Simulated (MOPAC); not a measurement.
# CH6AlFGeO (SMILES O[CH2][GeH2][AlH][F]): a chain of runs, part 2 of 3

MOPAC 23.2.5. The steps go on from the part before.

## Step 4: The charge distribution at PM6-DH+ (COSMO water) (run 3)

job.mop reads:

```
EPS=78.4 SINGLET PRTINT BONDS SUPER 1SCF PM6-DH+ AUX(PRECISION=6) THREADS=1
CH6AlFGeO, PM6-DH+

O      0.000000 +1     0.000000 +1     0.000000 +1
C      1.421803 +1     0.000000 +1     0.000000 +1
Ge     2.230345 +1     1.825323 +1     0.000000 +1
Al     0.857813 +1     2.865863 +1     1.355364 +1
F     -0.132726 +1     4.018758 +1     0.656747 +1
H     -0.356443 +1     0.305608 +1    -0.876153 +1
H      1.681234 +1    -0.535494 +1     0.936470 +1
H      1.793834 +1    -0.570217 +1    -0.870396 +1
H      2.160818 +1     2.465733 +1    -1.380340 +1
H      3.614763 +1     1.790924 +1     0.639922 +1
H      0.580679 +1     2.731191 +1     2.894016 +1
```

Command:

```bash
mopac job.mop
```

job.out:

```text
MOPAC v23.2.5
PM6-DH+ CALCULATION RESULTS

 *  PM6-DH+    - CORRECT DISPERSION AND HYDROGEN BOND TERMS USING PM6-DH+
 *  SINGLET    - SPIN STATE DEFINED AS A SINGLET
 *  EPS=78.4   - USE COSMO IMPLICIT SOLVATION MODEL
 *  1SCF       - DO 1 SCF AND THEN STOP
 *  THREADS=1  - MULTI-THREADING NOT USED
 *  PRTINT     - INTERATOMIC DISTANCES TO BE PRINTED
 *  AUX        - OUTPUT AUXILIARY INFORMATION
 *  BONDS      - FINAL BOND-ORDER MATRIX TO BE PRINTED
 *  SUPER      - PRINT SUPERDELOCALIZABILITIES
EPS=78.4 SINGLET PRTINT BONDS SUPER 1SCF PM6-DH+ AUX(PRECISION=6) THREADS=1
 CH6AlFGeO, PM6-DH+

   ATOM   CHEMICAL          X               Y               Z
  NUMBER   SYMBOL      (ANGSTROMS)     (ANGSTROMS)     (ANGSTROMS)

     1       O          0.00000000  *   0.00000000  *   0.00000000  *
     2       C          1.42180300  *   0.00000000  *   0.00000000  *
     3      Ge          2.23034500  *   1.82532300  *   0.00000000  *
     4      Al          0.85781300  *   2.86586300  *   1.35536400  *
     5       F         -0.13272600  *   4.01875800  *   0.65674700  *
     6       H         -0.35644300  *   0.30560800  *  -0.87615300  *
     7       H          1.68123400  *  -0.53549400  *   0.93647000  *
     8       H          1.79383400  *  -0.57021700  *  -0.87039600  *
     9       H          2.16081800  *   2.46573300  *  -1.38034000  *
    10       H          3.61476300  *   1.79092400  *   0.63992200  *
    11       H          0.58067900  *   2.73119100  *   2.89401600  *

          CARTESIAN COORDINATES

    NO.       ATOM           X           Y           Z

     1         O          0.0000      0.0000      0.0000
     2         C          1.4218      0.0000      0.0000
     3        Ge          2.2303      1.8253      0.0000
     4        Al          0.8578      2.8659      1.3554
     5         F         -0.1327      4.0188      0.6567
     6         H         -0.3564      0.3056     -0.8762
     7         H          1.6812     -0.5355      0.9365
     8         H          1.7938     -0.5702     -0.8704
     9         H          2.1608      2.4657     -1.3803
    10         H          3.6148      1.7909      0.6399
    11         H          0.5807      2.7312      2.8940

 "Third-Generation Hydrogen-Bonding Corrections for Semiempirical QM Methods and Force Fields"

           Empirical Formula: C H6 O Ge Al F  =    11 atoms

      MOLECULAR POINT GROUP   :   C1

 SINGLET STATE CALCULATION

      RHF CALCULATION, NO. OF DOUBLY OCCUPIED LEVELS = 15

            INTERATOMIC DISTANCES

                  O  1       C  2      Ge  3      Al  4       F  5       H  6
 ------------------------------------------------------------------------------
     O    1   0.000000
     C    2   1.421803   0.000000
    Ge    3   2.882055   1.996383   0.000000
    Al    4   3.284208   3.219979   2.191707   0.000000
     F    5   4.074230   4.358703   3.290377   1.672842   0.000000
     H    6   0.994028   2.005791   3.125484   3.606798   4.023346   0.000000
     H    7   1.997568   1.109520   2.598453   3.524588   4.910184   2.853977
     H    8   2.073783   1.105054   2.585874   4.199618   5.206005   2.321808
     H    9   3.557290   2.920843   1.523252   3.056469   3.438307   3.355137
     H   10   4.084534   2.902754   1.525548   3.044359   4.359725   4.502791
     H   11   4.021433   4.067213   3.452148   1.569200   2.678087   4.579937

                  H  7       H  8       H  9       H 10       H 11
 ------------------------------------------------------------------
     H    7   0.000000
     H    8   1.810704   0.000000
     H    9   3.821645   3.100276   0.000000
     H   10   3.039522   3.342429   2.578911   0.000000
     H   11   3.964144   5.151877   4.564803   3.894959   0.000000

          *********************************************
          *                                           *
          *                 WARNING                   *
          *                                           *
          *********************************************

          Dispersion parameters missing for Germanium
          Dispersion parameters missing for Aluminum

          *********************************************
          *                                           *
          *              END OF WARNING               *
          *                                           *
          *********************************************

 -------------------------------------------------------------------------------
 EPS=78.4 SINGLET PRTINT BONDS SUPER 1SCF PM6-DH+ AUX(PRECISION=6) THREADS=1
 CH6AlFGeO, PM6-DH+

     1SCF WAS SPECIFIED, SO BFGS WAS NOT USED
     SCF FIELD WAS ACHIEVED

                              PM6-DH+ CALCULATION

          FINAL HEAT OF FORMATION =       -167.13264 KCAL/MOL =    -699.28295 KJ/MOL
          VAN DER WAALS AREA      =        142.69 SQUARE ANGSTROMS

          DIELECTRIC ENERGY       =         -0.42724 EV
          COSMO AREA              =        142.69 SQUARE ANGSTROMS
          COSMO VOLUME            =        140.45 CUBIC ANGSTROMS

          IONIZATION POTENTIAL    =         10.089038 EV
          HOMO LUMO ENERGIES (EV) =        -10.089  0.218
          NO. OF FILLED LEVELS    =         15
          MOLECULAR WEIGHT        =        152.6277         POINT GROUP:  C1

          MOLECULAR DIMENSIONS (Angstroms)

            Atom       Atom       Distance
            H     8    F     5     5.20601
            H    10    H     6     4.49380
            H     9    H    11     4.06716

          SCF CALCULATIONS        =          2

          WALL-CLOCK TIME         =      0.023 SECONDS
          COMPUTATION TIME        =      0.019 SECONDS

   ATOM   CHEMICAL          X               Y               Z
  NUMBER   SYMBOL      (ANGSTROMS)     (ANGSTROMS)     (ANGSTROMS)

     1       O          0.00000000  *   0.00000000  *   0.00000000  *
     2       C          1.42180300  *   0.00000000  *   0.00000000  *
     3      Ge          2.23034500  *   1.82532300  *   0.00000000  *
     4      Al          0.85781300  *   2.86586300  *   1.35536400  *
     5       F         -0.13272600  *   4.01875800  *   0.65674700  *
     6       H         -0.35644300  *   0.30560800  *  -0.87615300  *
     7       H          1.68123400  *  -0.53549400  *   0.93647000  *
     8       H          1.79383400  *  -0.57021700  *  -0.87039600  *
     9       H          2.16081800  *   2.46573300  *  -1.38034000  *
    10       H          3.61476300  *   1.79092400  *   0.63992200  *
    11       H          0.58067900  *   2.73119100  *   2.89401600  *

                             CARTESIAN COORDINATES

   1    O        0.000000000     0.000000000     0.000000000
   2    C        1.421803000     0.000000000     0.000000000
   3   Ge        2.230345000     1.825323000     0.000000000
   4   Al        0.857813000     2.865863000     1.355364000
   5    F       -0.132726000     4.018758000     0.656747000
   6    H       -0.356443000     0.305608000    -0.876153000
   7    H        1.681234000    -0.535494000     0.936470000
   8    H        1.793834000    -0.570217000    -0.870396000
   9    H        2.160818000     2.465733000    -1.380340000
  10    H        3.614763000     1.790924000     0.639922000
  11    H        0.580679000     2.731191000     2.894016000

            INTERATOMIC DISTANCES

                  O  1       C  2      Ge  3      Al  4       F  5       H  6
 ------------------------------------------------------------------------------
     O    1   0.000000
     C    2   1.421803   0.000000
    Ge    3   2.882055   1.996383   0.000000
    Al    4   3.284208   3.219979   2.191707   0.000000
     F    5   4.074230   4.358703   3.290377   1.672842   0.000000
     H    6   0.994028   2.005791   3.125484   3.606798   4.023346   0.000000
     H    7   1.997568   1.109520   2.598453   3.524588   4.910184   2.853977
     H    8   2.073783   1.105054   2.585874   4.199618   5.206005   2.321808
     H    9   3.557290   2.920843   1.523252   3.056469   3.438307   3.355137
     H   10   4.084534   2.902754   1.525548   3.044359   4.359725   4.502791
     H   11   4.021433   4.067213   3.452148   1.569200   2.678087   4.579937

                  H  7       H  8       H  9       H 10       H 11
 ------------------------------------------------------------------
     H    7   0.000000
     H    8   1.810704   0.000000
     H    9   3.821645   3.100276   0.000000
     H   10   3.039522   3.342429   2.578911   0.000000
     H   11   3.964144   5.151877   4.564803   3.894959   0.000000

           Empirical Formula: C H6 O Ge Al F  =    11 atoms

      MOLECULAR POINT GROUP   :   C1

                  EIGENVALUES
 -38.61253 -29.94838 -24.27113 -19.31061 -17.86859 -15.96623 -15.52794 -14.95220
 -14.72104 -14.37317 -13.39584 -12.56346 -12.01467 -10.91429 -10.08904   0.21803
   1.34207   2.26859   2.28398   2.59952   2.93529   3.80833   4.95354   5.33799
   5.43436   5.69276  99.07550  99.13526  99.32045 100.57618 100.87780

           SUPERDELOCALIZABILITIES

 Mulliken electronegativity:        4.935506
 Parr & Pople absolute hardness:    5.153532
 Schuurmann MO shift alpha:        -4.935506

 Ehomo:                           -10.089038
 Elumo:                             0.218026

  a   n        Dn(r)        De(r)   q(r) - Z(r)

  O   1    -0.169024    -0.640389    -6.575581
  C   2    -0.513288    -0.380473    -4.027701
 Ge   3    -0.488511    -0.559195    -4.552591
 Al   4    -0.876175    -0.265416    -2.312953
  F   5    -0.076789    -0.003438    -0.033807

 Total:    -2.123788    -1.848910

  a   n        piS(r)

  O   1    -0.103230
  C   2    -0.200170
 Ge   3    -0.250464
 Al   4    -0.172561
  F   5    -0.050788

 Total:    -0.777213

  a   n       homo-1         homo         lumo       lumo+1

  O   1     6.844578    40.533626     0.892485     1.697368
  C   2     1.242595    18.099557    31.728477    17.910018
 Ge   3    35.552755    29.122122    22.459899    25.484147
 Al   4    23.582261     3.354775    41.685871    50.787443
  F   5     0.181582     0.043807     0.019203     0.010029

              NET ATOMIC CHARGES AND DIPOLE CONTRIBUTIONS

  ATOM NO.   TYPE          CHARGE      No. of ELECS.   s-Pop       p-Pop       d-Pop
    1          O          -0.575580        6.5756     1.81573     4.75985
    2          C          -0.027699        4.0277     1.10361     2.92409
    3         Ge          -0.552609        4.5526     1.25257     3.30003
    4         Al           0.687054        2.3129     0.98961     1.28073     0.04261
    5          F          -0.478512        7.4785     1.96784     5.51068
    6          H           0.349940        0.6501     0.65006
    7          H           0.169068        0.8309     0.83093
    8          H           0.147289        0.8527     0.85271
    9          H           0.180177        0.8198     0.81982
   10          H           0.186333        0.8137     0.81367
   11          H          -0.085461        1.0855     1.08546
 DIPOLE           X         Y         Z       TOTAL
 POINT-CHG.     3.929    -2.333    -0.174     4.573
 HYBRID        -0.446     0.345    -0.733     0.925
 SUM            3.483    -1.988    -0.907     4.112

          ATOMIC ORBITAL ELECTRON POPULATIONS

     Atom    s        px        py        pz      x^2-y^2     xz        z^2       yz        xy
    1  O   1.81573   1.31252   1.90562   1.54171
    2  C   1.10361   0.76781   0.99292   1.16336
    3 Ge   1.25257   1.11759   1.04362   1.13882
    4 Al   0.98961   0.31404   0.26937   0.69732   0.00636   0.00814   0.01184   0.00746   0.00881
    5  F   1.96784   1.82494   1.77494   1.91080
    6  H   0.65006
    7  H   0.83093
    8  H   0.85271
    9  H   0.81982
   10  H   0.81367
   11  H   1.08546

          BONDING CONTRIBUTION OF EACH M.O.

  0.1536  1.2361  1.6718  1.7782  1.6426  1.4595  1.4954  0.2652  0.2594  1.1913
  1.5476  1.4972  1.7932  1.8216  1.2417 -1.2487 -1.1098 -1.9089 -1.8511 -1.9269
 -1.8554 -1.4671 -1.8557 -1.8743 -1.9066 -1.8976 -0.0236 -0.0092 -0.0208 -0.0411
 -0.0576

            (VALENCIES)   BOND ORDERS

     1  O     (1.890)     2  C 0.974     6  H 0.864     3 Ge 0.035

     2  C     (3.872)     1  O 0.974     8  H 0.964     7  H 0.958     3 Ge 0.942     4 Al 0.023

     3 Ge     (3.893)     4 Al 0.996     9  H 0.946     2  C 0.942    10  H 0.939     1  O 0.035    11  H 0.019
                          5  F 0.014

     4 Al     (2.806)     3 Ge 0.996    11  H 0.954     5  F 0.808     2  C 0.023    10  H 0.014

     5  F     (0.841)     4 Al 0.808     3 Ge 0.014    11  H 0.011

     6  H     (0.878)     1  O 0.864

     7  H     (0.971)     2  C 0.958

     8  H     (0.978)     2  C 0.964

     9  H     (0.968)     3 Ge 0.946

    10  H     (0.965)     3 Ge 0.939     4 Al 0.014

    11  H     (0.993)     4 Al 0.954     3 Ge 0.019     5  F 0.011

 *                    *
 * JOB ENDED NORMALLY *
 *                    *

 TOTAL JOB TIME:             0.04 SECONDS

 == MOPAC DONE ==
```

Run time: 0.06 s. Hardware: 1 thread of Arm Neoverse N1, shared host.

Atomic charges (e):

| atom | program's own |
| --- | --- |
| O1 | -0.576 |
| C2 | -0.028 |
| Ge3 | -0.553 |
| Al4 | +0.687 |
| F5 | -0.479 |
| H6 | +0.350 |
| H7 | +0.169 |
| H8 | +0.147 |
| H9 | +0.180 |
| H10 | +0.186 |
| H11 | -0.085 |

## Step 5: The triplet: a single-point energy at PM6-DH+ (COSMO water) (run 4)

calc.mop reads:

```
pm6-dh+ uhf eps=78.4 triplet disp 1scf threads=1 aux(precision=6)
job CH6AlFGeO

O 0.000000 1 0.000000 1 0.000000 1
C 1.421803 1 0.000000 1 0.000000 1
Ge 2.230345 1 1.825323 1 0.000000 1
Al 0.857813 1 2.865863 1 1.355364 1
F -0.132726 1 4.018758 1 0.656747 1
H -0.356443 1 0.305608 1 -0.876153 1
H 1.681234 1 -0.535494 1 0.936470 1
H 1.793834 1 -0.570217 1 -0.870396 1
H 2.160818 1 2.465733 1 -1.380340 1
H 3.614763 1 1.790924 1 0.639922 1
H 0.580679 1 2.731191 1 2.894016 1
```

Command:

```bash
mopac calc.mop
```

calc.out, shortened:

```text
MOPAC v23.2.5
PM6-DH+ CALCULATION RESULTS
[...]
           Empirical Formula: C H6 O Ge Al F  =    11 atoms
      MOLECULAR POINT GROUP   :   C1
[...]
     SCF FIELD WAS ACHIEVED
[...]
                              SUM =        -84.72326 KCAL/MOL = FINAL HEAT OF FORMATION
          VAN DER WAALS AREA      =        142.69 SQUARE ANGSTROMS
          TOTAL ENERGY            =      -1098.05937 EV
          ELECTRONIC ENERGY       =       -932.12976 EV
          CORE-CORE REPULSION     =       -165.92961 EV
          DIELECTRIC ENERGY       =         -0.45957 EV
          COSMO AREA              =        142.69 SQUARE ANGSTROMS
          COSMO VOLUME            =        140.45 CUBIC ANGSTROMS
          IONIZATION POTENTIAL    =          6.330493 EV
          ALPHA SOMO LUMO (EV)    =         -6.330  0.962
          BETA  SOMO LUMO (EV)    =        -10.543 -3.172
[...]
 DIPOLE           X         Y         Z       TOTAL
 POINT-CHG.     1.188    -4.280    -0.697     4.496
 HYBRID        -0.500    -0.055    -0.699     0.861
 SUM            0.688    -4.335    -1.396     4.606
[...]
                    (S**2)  =    2.004198
[...]
 * JOB ENDED NORMALLY *
[...]
```

Wall time 0.08 s (1 thread of Arm Neoverse N1, shared host).

(Part 2 of 3 ends here.)
